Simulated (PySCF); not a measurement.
# C₅H₅FO: spin-spin couplings at several levels of theory, part 4 of 4

PySCF 2.14.0. Atoms count from 0. Earlier steps stand in the parts before.

## (11) Indirect couplings: B3LYP/pcJ-0

The job: settings as JSON, then the geometry in Å.

```
{"job": {"kind": "j", "xc": "B3LYP", "basis": "pcJ-0"}, "charge": 0, "multiplicity": 1}
F     -0.691700    -0.308475     2.097069
C     -0.754239    -0.518414     0.714205
C      0.524958    -1.119578     0.246092
C      1.381504    -0.450459    -0.534723
O      1.144711     0.778761    -1.042254
C     -0.045932     1.345856    -0.751240
C     -0.981588     0.779002     0.020153
H     -1.605257    -1.208248     0.573363
H      0.801304    -2.116092     0.595591
H      2.347864    -0.837819    -0.861378
H     -0.158349     2.313225    -1.243434
H     -1.921791     1.310243     0.179412
```

With the program's defaults for keys left out, this is: B3LYP/pcJ-0 indirect spin-spin coupling, non-relativistic, gas phase.

The program printed:

```text
coarse grid: 10704 points
cycle   1  E = -367.8561077443  dE =  8.186e-01  |g| = 6.930e-01  |ddm| = 3.764e+00
cycle   2  E = -367.7850633560  dE =  7.104e-02  |g| = 9.709e-01  |ddm| = 1.310e+00
cycle   3  E = -367.9425516651  dE = -1.575e-01  |g| = 6.739e-02  |ddm| = 7.581e-01
cycle   4  E = -367.9434001124  dE = -8.484e-04  |g| = 3.341e-02  |ddm| = 1.072e-01
cycle   5  E = -367.9436510936  dE = -2.510e-04  |g| = 7.769e-03  |ddm| = 3.988e-02
cycle   6  E = -367.9436630333  dE = -1.194e-05  |g| = 3.565e-03  |ddm| = 1.014e-02
cycle   7  E = -367.9436661612  dE = -3.128e-06  |g| = 1.175e-03  |ddm| = 4.235e-03
final grid: 105712 points
cycle   8  E = -367.8798838190  dE = -1.074e-04  |g| = 5.446e-03  |ddm| = 1.179e-02
cycle   9  E = -367.8798811530  dE =  2.666e-06  |g| = 5.455e-03  |ddm| = 8.192e-03
cycle  10  E = -367.8798859340  dE = -4.781e-06  |g| = 2.170e-03  |ddm| = 6.252e-03
cycle  11  E = -367.8798867594  dE = -8.254e-07  |g| = 8.612e-04  |ddm| = 2.417e-03
cycle  12  E = -367.8798869371  dE = -1.777e-07  |g| = 1.335e-04  |ddm| = 8.501e-04
cycle  13  E = -367.8798869407  dE = -3.635e-09  |g| = 1.069e-05  |ddm| = 1.313e-04
cycle  14  E = -367.8798869407  dE = -2.274e-11  |g| = 7.877e-06  |ddm| = 1.762e-05
converged SCF energy = -367.8798869407

Indirect spin-spin couplings (Hz)
  i      j    bonds     total        FC       PSO       DSO        SD
  0 F    1 C    1   -330.461  -374.836    23.014     1.011    20.350
  0 F    2 C    2     13.316    11.084     0.815     0.082     1.335
  0 F    3 C    3     -0.433     1.543    -1.310    -0.164    -0.501
  0 F    4 O    4     -4.375    -3.535     0.850     0.106    -1.796
  0 F    5 C    3     -0.519     1.490    -1.335    -0.165    -0.509
  0 F    6 C    2     13.258    10.935     0.847     0.080     1.396
  0 F    7 H    2     43.844    40.784     7.473    -0.532    -3.880
  0 F    8 H    3      0.861    -2.227     3.000    -0.320     0.408
  0 F    9 H    4     -1.283    -1.933     1.230    -1.192     0.613
  0 F   10 H    4     -1.245    -1.900     1.233    -1.196     0.618
  0 F   11 H    3      0.735    -2.350     3.019    -0.340     0.406
  1 C    2 C    1     38.209    39.514    -1.617     0.312         -
  1 C    3 C    2     -2.612    -2.689     0.050     0.027         -
  1 C    4 O    3     -1.318    -1.489     0.173    -0.003         -
  1 C    5 C    2     -2.606    -2.686     0.052     0.027         -
  1 C    6 C    1     38.236    39.541    -1.617     0.312         -
  1 C    7 H    1    143.876   142.794    -0.278     1.359         -
  1 C    8 H    2     -0.196     0.051    -0.166    -0.081         -
  1 C    9 H    3      6.021     6.227     0.200    -0.406         -
  1 C   10 H    3      6.021     6.227     0.200    -0.406         -
  1 C   11 H    2     -0.117     0.133    -0.166    -0.083         -
  2 C    3 C    1     59.341    68.508    -9.444     0.277         -
  2 C    4 O    2      4.365     1.556     2.794     0.016         -
  2 C    5 C    3      4.821     4.858    -0.048     0.012         -
  2 C    6 C    2     -0.611    -1.154     0.500     0.043         -
  2 C    7 H    2     -3.411    -3.311    -0.100     0.001         -
  2 C    8 H    1    158.397   156.893     0.446     1.058         -
  2 C    9 H    2      5.138     6.549    -1.039    -0.372         -
  2 C   10 H    4     -1.207    -0.885     0.131    -0.453         -
  2 C   11 H    3      5.613     5.741     0.307    -0.434         -
  3 C    4 O    1     34.158    29.179     5.134    -0.155         -
  3 C    5 C    2     -3.696    -3.163    -0.497    -0.037         -
  3 C    6 C    3      4.820     4.858    -0.049     0.011         -
  3 C    7 H    3      5.024     5.204     0.160    -0.340         -
  3 C    8 H    2      4.046     5.778    -1.504    -0.228         -
  3 C    9 H    1    181.569   180.538    -0.082     1.113         -
  3 C   10 H    3      6.815     7.266     0.174    -0.625         -
  3 C   11 H    4     -0.191     0.083     0.167    -0.442         -
  4 O    5 C    1     34.180    29.182     5.152    -0.155         -
  4 O    6 C    2      4.374     1.557     2.801     0.016         -
  4 O    7 H    4     -0.751    -1.025     0.086     0.188         -
  4 O    8 H    3     -2.104    -2.884     0.504     0.276         -
  4 O    9 H    2    -21.259   -21.742     0.399     0.084         -
  4 O   10 H    2    -21.278   -21.764     0.401     0.084         -
  4 O   11 H    3     -2.095    -2.877     0.506     0.276         -
  5 C    6 C    1     59.242    68.413    -9.447     0.276         -
  5 C    7 H    3      5.008     5.186     0.160    -0.339         -
  5 C    8 H    4     -0.182     0.092     0.167    -0.442         -
  5 C    9 H    3      6.803     7.254     0.175    -0.625         -
  5 C   10 H    1    181.482   180.450    -0.082     1.113         -
  5 C   11 H    2      4.012     5.747    -1.507    -0.227         -
  6 C    7 H    2     -3.471    -3.370    -0.103     0.003         -
  6 C    8 H    3      5.596     5.723     0.307    -0.435         -
  6 C    9 H    4     -1.210    -0.888     0.130    -0.453         -
  6 C   10 H    2      5.130     6.541    -1.040    -0.372         -
  6 C   11 H    1    158.430   156.926     0.447     1.057         -
  7 H    8 H    3      4.321     4.454     0.108    -0.241         -
  7 H    9 H    4     -1.137    -0.463     0.980    -1.654         -
  7 H   10 H    4     -1.132    -0.460     0.978    -1.650         -
  7 H   11 H    3      4.369     4.498     0.098    -0.227         -
  8 H    9 H    3      6.961     7.491    -0.182    -0.348         -
  8 H   11 H    4      1.466     2.173     1.188    -1.895         -
  9 H   10 H    4     -0.800     0.174     1.089    -2.063         -
 10 H   11 H    3      6.960     7.490    -0.186    -0.344         -
```

Wall time 10 s (1 thread of Arm Neoverse V1, shared host); peak memory 0.58 GiB.

This run: J(F0,C1) -330.5 Hz, J(C3,H9) 181.5 Hz, J(C2,H8) 158.4 Hz (means over like pairs).

## (12) Spin-spin couplings: B3LYP/def2-TZVP

The job, as its differences from that of step 11:

```diff
@@ -1,2 +1,2 @@
-{"job": {"kind": "j", "xc": "B3LYP", "basis": "pcJ-0"}, "charge": 0, "multiplicity": 1}
+{"job": {"kind": "j", "xc": "B3LYP", "basis": "def2-TZVP"}, "charge": 0, "multiplicity": 1}
 F     -0.691700    -0.308475     2.097069
```

Level: B3LYP/def2-TZVP indirect spin-spin coupling, non-relativistic, gas phase.

The program printed:

```text
coarse grid: 10704 points
cycle   1  E = -368.6277361513  dE =  1.152e+00  |g| = 7.072e-01  |ddm| = 2.828e+00
cycle   2  E = -368.5317937896  dE =  9.594e-02  |g| = 1.066e+00  |ddm| = 1.816e+00
cycle   3  E = -368.7126633129  dE = -1.809e-01  |g| = 1.138e-01  |ddm| = 1.312e+00
cycle   4  E = -368.7146850979  dE = -2.022e-03  |g| = 4.757e-02  |ddm| = 1.299e-01
cycle   5  E = -368.7151228493  dE = -4.378e-04  |g| = 1.217e-02  |ddm| = 5.273e-02
cycle   6  E = -368.7151445209  dE = -2.167e-05  |g| = 6.429e-03  |ddm| = 1.153e-02
cycle   7  E = -368.7151548051  dE = -1.028e-05  |g| = 1.722e-03  |ddm| = 5.687e-03
cycle   8  E = -368.7151553608  dE = -5.557e-07  |g| = 3.859e-04  |ddm| = 1.437e-03
final grid: 105712 points
cycle   9  E = -368.7120411470  dE = -6.025e-05  |g| = 6.381e-03  |ddm| = 7.154e-02
cycle  10  E = -368.7120310207  dE =  1.013e-05  |g| = 9.832e-03  |ddm| = 1.148e-02
cycle  11  E = -368.7120486884  dE = -1.767e-05  |g| = 1.527e-03  |ddm| = 7.024e-03
cycle  12  E = -368.7120491093  dE = -4.209e-07  |g| = 5.796e-04  |ddm| = 1.667e-03
cycle  13  E = -368.7120491815  dE = -7.216e-08  |g| = 2.189e-04  |ddm| = 6.926e-04
cycle  14  E = -368.7120491912  dE = -9.664e-09  |g| = 3.512e-05  |ddm| = 2.392e-04
cycle  15  E = -368.7120491914  dE = -2.153e-10  |g| = 7.534e-06  |ddm| = 4.427e-05
converged SCF energy = -368.7120491914

Indirect spin-spin couplings (Hz)
  i      j    bonds     total        FC       PSO       DSO        SD
  0 F    1 C    1   -261.907  -310.031    26.292     0.896    20.935
  0 F    2 C    2     21.508    21.488    -0.729     0.054     0.695
  0 F    3 C    3      1.255     2.638    -0.779    -0.182    -0.422
  0 F    4 O    4     -8.645    -7.136     0.159     0.117    -1.785
  0 F    5 C    3      1.177     2.596    -0.803    -0.183    -0.433
  0 F    6 C    2     21.425    21.305    -0.685     0.052     0.755
  0 F    7 H    2     64.195    62.253     6.710    -0.764    -4.004
  0 F    8 H    3      1.354     0.019     1.474    -0.398     0.260
  0 F    9 H    4     -3.396    -3.632     0.875    -1.237     0.598
  0 F   10 H    4     -3.369    -3.603     0.874    -1.241     0.602
  0 F   11 H    3      1.173    -0.169     1.494    -0.418     0.265
  1 C    2 C    1     49.072    50.545    -1.776     0.303         -
  1 C    3 C    2     -0.754    -0.873     0.096     0.022         -
  1 C    4 O    3     -3.450    -3.536     0.085     0.001         -
  1 C    5 C    2     -0.745    -0.867     0.099     0.022         -
  1 C    6 C    1     49.130    50.602    -1.775     0.303         -
  1 C    7 H    1    158.215   157.118    -0.169     1.266         -
  1 C    8 H    2      0.692     0.965    -0.171    -0.102         -
  1 C    9 H    3      5.941     6.071     0.289    -0.419         -
  1 C   10 H    3      5.946     6.075     0.290    -0.419         -
  1 C   11 H    2      0.782     1.057    -0.171    -0.104         -
  2 C    3 C    1     81.208    89.473    -8.517     0.252         -
  2 C    4 O    2      4.311     1.990     2.299     0.022         -
  2 C    5 C    3      8.063     8.068    -0.012     0.008         -
  2 C    6 C    2      0.054    -0.445     0.460     0.039         -
  2 C    7 H    2     -2.939    -2.755    -0.165    -0.019         -
  2 C    8 H    1    167.059   165.528     0.555     0.976         -
  2 C    9 H    2      8.487     9.735    -0.843    -0.405         -
  2 C   10 H    4     -0.890    -0.694     0.270    -0.466         -
  2 C   11 H    3      5.621     5.695     0.373    -0.447         -
  3 C    4 O    1     30.772    26.191     4.721    -0.140         -
  3 C    5 C    2     -3.467    -2.960    -0.464    -0.044         -
  3 C    6 C    3      8.055     8.060    -0.013     0.008         -
  3 C    7 H    3      4.626     4.686     0.296    -0.356         -
  3 C    8 H    2      7.866     9.344    -1.213    -0.265         -
  3 C    9 H    1    193.529   192.520    -0.019     1.028         -
  3 C   10 H    3      6.965     7.285     0.324    -0.644         -
  4 O    5 C    1     30.773    26.177     4.737    -0.140         -
  4 O    6 C    2      4.321     1.995     2.304     0.022         -
  4 O    7 H    4     -0.849    -1.043    -0.005     0.199         -
  4 O    8 H    3     -2.300    -3.017     0.427     0.289         -
  4 O    9 H    2    -24.079   -24.493     0.307     0.106         -
  4 O   10 H    2    -24.102   -24.517     0.309     0.106         -
  4 O   11 H    3     -2.290    -3.008     0.428     0.289         -
  5 C    6 C    1     81.075    89.343    -8.520     0.252         -
  5 C    7 H    3      4.608     4.666     0.297    -0.355         -
  5 C    9 H    3      6.952     7.272     0.324    -0.644         -
  5 C   10 H    1    193.454   192.444    -0.019     1.028         -
  5 C   11 H    2      7.830     9.310    -1.217    -0.263         -
  6 C    7 H    2     -2.999    -2.815    -0.168    -0.016         -
  6 C    8 H    3      5.605     5.679     0.373    -0.448         -
  6 C    9 H    4     -0.893    -0.697     0.270    -0.467         -
  6 C   10 H    2      8.478     9.726    -0.844    -0.404         -
  6 C   11 H    1    167.119   165.586     0.558     0.975         -
  7 H    8 H    3      4.347     4.357     0.296    -0.306         -
  7 H    9 H    4     -0.617    -0.259     1.338    -1.695         -
  7 H   10 H    4     -0.611    -0.256     1.336    -1.692         -
  7 H   11 H    3      4.384     4.391     0.285    -0.292         -
  8 H    9 H    3      5.370     5.561     0.211    -0.402         -
  8 H   11 H    4      1.953     2.358     1.531    -1.936         -
 10 H   11 H    3      5.371     5.561     0.207    -0.397         -
```

Run time: 43 s. Hardware: 1 thread of Arm Neoverse V1, shared host; peak memory 1.1 GiB.

The basis is not made for couplings: without tight functions at the nuclei these values are rough.

Key values: J(F0,C1) -261.9 Hz, J(C3,H9) 193.5 Hz, J(C2,H8) 167.1 Hz (means over like pairs).

## (13) Side by side: spin-spin couplings

Couplings (Hz), each a mean over the pairs like the one named, with basis size and wall time:

| run | F0–C1 | C3–H9 | C2–H8 | C1–H7 | C2–C3 | F0–H7 | C1–C2 | functions | time |
| --- | --- | --- | --- | --- | --- | --- | --- | --- | --- |
| LDA/pcJ-1 | -242.0 | 159.1 | 137.2 | 127.7 | 61.1 | 52.5 | 32.8 | 239 | 24 s |
| PBE/pcJ-1 | -253.2 | 186.4 | 160.6 | 152.5 | 73.1 | 63.7 | 43.0 | 239 | 32 s |
| KT2/pcJ-1 | -246.1 | 201.7 | 172.3 | 164.3 | 60.5 | 70.0 | 33.4 | 239 | 34 s |
| PBE0/pcJ-1 | -221.8 | 192.7 | 166.0 | 158.1 | 79.1 | 63.1 | 48.7 | 239 | 41 s |
| B97-2/pcJ-1 | -218.2 | 184.6 | 158.7 | 150.5 | 77.8 | 58.1 | 47.6 | 239 | 40 s |
| CAM-B3LYP/pcJ-1 | -212.3 | 200.1 | 172.6 | 163.3 | 80.4 | 62.4 | 50.2 | 239 | 56 s |
| BHandHLYP/pcJ-1 | -186.5 | 217.2 | 187.9 | 178.6 | 94.1 | 67.0 | 60.4 | 239 | 43 s |
| B3LYP/pcJ-0 | -330.5 | 181.5 | 158.4 | 143.9 | 59.3 | 43.8 | 38.2 | 106 | 10 s |
| B3LYP/def2-TZVP | -261.9 | 193.5 | 167.1 | 158.2 | 81.1 | 64.2 | 49.1 | 247 | 43 s |

## (14) Summary of results

What follows sums up all 4 parts.

| quantity | value |
| --- | --- |
| point group | Cs |
| rotational constants (main isotopes) | 5.07, 2.61, 1.91 GHz |
| largest coupling of the table (LDA/pcJ-1) | 1J(F,C) F0–C1, -242.0 Hz |
| range of J(F0,C1), mean over like pairs | -330.5 to -186.5 Hz |
| property runs in this session | 10, of which 0 failed and 1 gave unsound results |

Single values in the summary come from the first sound run of each kind (LDA/pcJ-1), which need not be the best level. The start of the PBE0/def2-SVP relaxation was shaken at random by about 0.01 Å, so part of the energy gained, and of the first lengths quoted, undoes that. The optimisation took 10 steps and gained 0.125 eV; among the close pairs (by a distance rule), C3–H9 changed most, from 1.046 to 1.091 Å. No frequency check was run at this level, so the end point may be a saddle. In the run at LDA/pcJ-1, the largest coupling of the table is F0–C1, -242.0 Hz, of which the Fermi-contact term gives -291.6 Hz. Couplings across rotatable bonds belong to this one conformer; where others are populated, the observed values are averages. The coupling F0–C1, as a mean over pairs of its kind, runs from -330.5 Hz (B3LYP/pcJ-0) to -186.5 Hz (BHandHLYP/pcJ-1). Couplings from bases without tight functions are rough.
